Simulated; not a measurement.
# BH3 alone in a box

A gas-phase reference: BH3 in a box wide enough to part it from its images, to get its energy and shape.

Computed with an electronic-structure code (DFT PBE+D3(BJ), scalar-relativistic, plane waves, PAW, unless a step's input says otherwise).

## Step 1: The system as given

Bond lengths: B1–H2 1.161 Å, B1–H3 1.190 Å, B1–H4 1.179 Å. Angles: H2–B1–H3 116.4°, H2–B1–H4 119.4°, H3–B1–H4 115.9°.

As a file:

```xyz
4

B     6.7299    7.2404    7.3924
H     7.8748    7.2551    7.5814
H     6.1451    8.2538    7.6076
H     6.1252    6.2462    7.5838
```

## Step 2: Relaxing the molecule

Input file input.yaml:

```yaml
crystal:
  lattice:
    - [14.0, 0.0, 0.0]
    - [0.0, 14.5, 0.0]
    - [0.0, 0.0, 15.0]
  atoms:
    - { symbol: B, position: [0.4807053459, 0.499336409, 0.492829552] }
    - { symbol: H, position: [0.562487352, 0.5003551428, 0.5054233961] }
    - { symbol: H, position: [0.4389370638, 0.5692273779, 0.507170448] }
    - { symbol: H, position: [0.437512648, 0.4307726221, 0.5055843281] }
  symmetry: { detect: false }
basis:
  ecutwfc: 420
kpoints:
  mp_grid: { grid: [1, 1, 1] }
hamiltonian:
  xc: pbe
  dispersion: d3bj
scf:
  occupations: { method: gaussian, width: 0.005 }
output:
  forces: true
  eigenvalues: true
relax:
  adjacent_minimum: "off"
  f_tol: 0.01
  max_steps: 120
```

The run is started by

```sh
$ dft run input.yaml --threads 4 --pin off --max-ram 11264MiB --backend cpu --events-out ev --progress --plain --runs-dir out
```

Output (excerpt; [...] marks lines left out):

```text
Warning: RAYON_NUM_THREADS=4 ignored (pool sized by the plan → 4); use --threads N
[...]
Pseudopotentials: kind: paw
Pseudopotential: B, paw, valence charge 3, recommended cutoff 420 eV (normal), B.paw
Pseudopotential: H, paw, valence charge 1, recommended cutoff 420 eV (normal), H.paw
Functional definition: PBE
[...]
Crystal: 4 atoms, lattice volume = 3045.000 Å³
Basis set: ecut = 420 eV, 59533 PW (Γ), exchange–correlation on 192×200×216 points (8 copies of the dense FFT grid, shifted against one another)
Bands: 7, of which v1, the nominal top of the filled ones, is band 3 counted from 1 (2 counted from 0)
Symmetry: 1 space group operations
k-points: 1
[...]
SCF iter   1: F=—  HF=-202.296242 eV  |F-HF|=—  |Δ(HF+E_count)|=         —  Δρ=1.04e-3  dr2=4.78e-2  ethr=1.77e-3  ⟨swp⟩=7.0  Hψ=68  notcnv=0
[...]
relax step   1: F+E_penalty+E_count = -202.31295381 eV  Δ(F+E_penalty+E_count) = +0.000e0 eV  max|allowed force component| = 1.984e0 eV/Å  Δτ_max = 0.0000 Å  (7 SCF iters, dr2 threshold 2.50e-6 eV, accepted)
[...]
relax step   4: F+E_penalty+E_count = -202.56629763 eV  Δ(F+E_penalty+E_count) = -1.234e-3 eV  max|allowed force component| = 4.386e-3 eV/Å  Δτ_max = 0.0059 Å  (6 SCF iters, dr2 threshold 1.20e-6 eV, accepted)
[...]
relax step   5: F+E_penalty+E_count = -202.56629763 eV  Δ(F+E_penalty+E_count) = +7.105e-12 eV  max|allowed force component| = 4.387e-3 eV/Å  Δτ_max = 0.0000 Å  (2 SCF iters, accepted)
SCF converged after 2 iterations
Free energy (F): -202.566298 eV
[...]
E sigma→0 (E₀):  -202.566298 eV
Fermi energy:    -5.719418 eV
[...]
--- Forces (eV/Å), atoms counted from 1 ---
  atom   1  B      0.00055949     0.00094804     0.00015043
  atom   2  H      0.00349565    -0.00029803    -0.00009859
  atom   3  H     -0.00198596     0.00373673     0.00002187
  atom   4  H     -0.00207090    -0.00438775    -0.00009499
[...]
--- Band table (eV) ---
  k-point 0: bands = ["-12.5306", "-8.4179", "-8.4174", "-3.0215", "-0.2084", "0.4229", "0.5315"]
--- Relaxed structure (5 steps of the walk, 5 accepted, 0 SCFs on fresh bases) ---
  F+E_penalty+E_count = -202.56629763 eV   max|allowed force component| = 4.387e-3 eV/Å
  atoms:
    - { symbol: B, position: [0.4799119055339524, 0.4999206585613182, 0.5027512247017115] }
    - { symbol: H, position: [0.5654816833240851, 0.4996421003331487, 0.5020142419718016] }
    - { symbol: H, position: [0.4373886665943874, 0.5716074778865213, 0.503995588408364] }
    - { symbol: H, position: [0.43686015424757496, 0.4285213150190118, 0.5022466691181228] }
```

Run time: 12 s. Hardware: 4 threads of Arm Neoverse V1, shared host; peak memory 1.3 GiB.

| step | energy from step 1 (eV) | largest force component (eV/Å) |
| --- | --- | --- |
| 1 | 0.0000 | 1.9842 |
| 2 | -0.2276 | 0.6460 |
| 3 | -0.2521 | 0.1386 |
| 4 | -0.2533 | 0.0044 |
| 5 | -0.2533 | 0.0044 |

After: Bond lengths: B1–H2 1.198 Å, B1–H3 1.198 Å, B1–H4 1.198 Å. Angles: H2–B1–H3 120.0°, H2–B1–H4 120.0°, H3–B1–H4 120.0°.

## Step 3: Summary of results

| quantity | value |
| --- | --- |
| energy | -202.5663 eV |
| shortest bond | 1.198 Å |
| gap between highest filled and lowest empty level | 5.40 eV |

**Reading.** The run has no spin polarisation, as suits a closed shell.
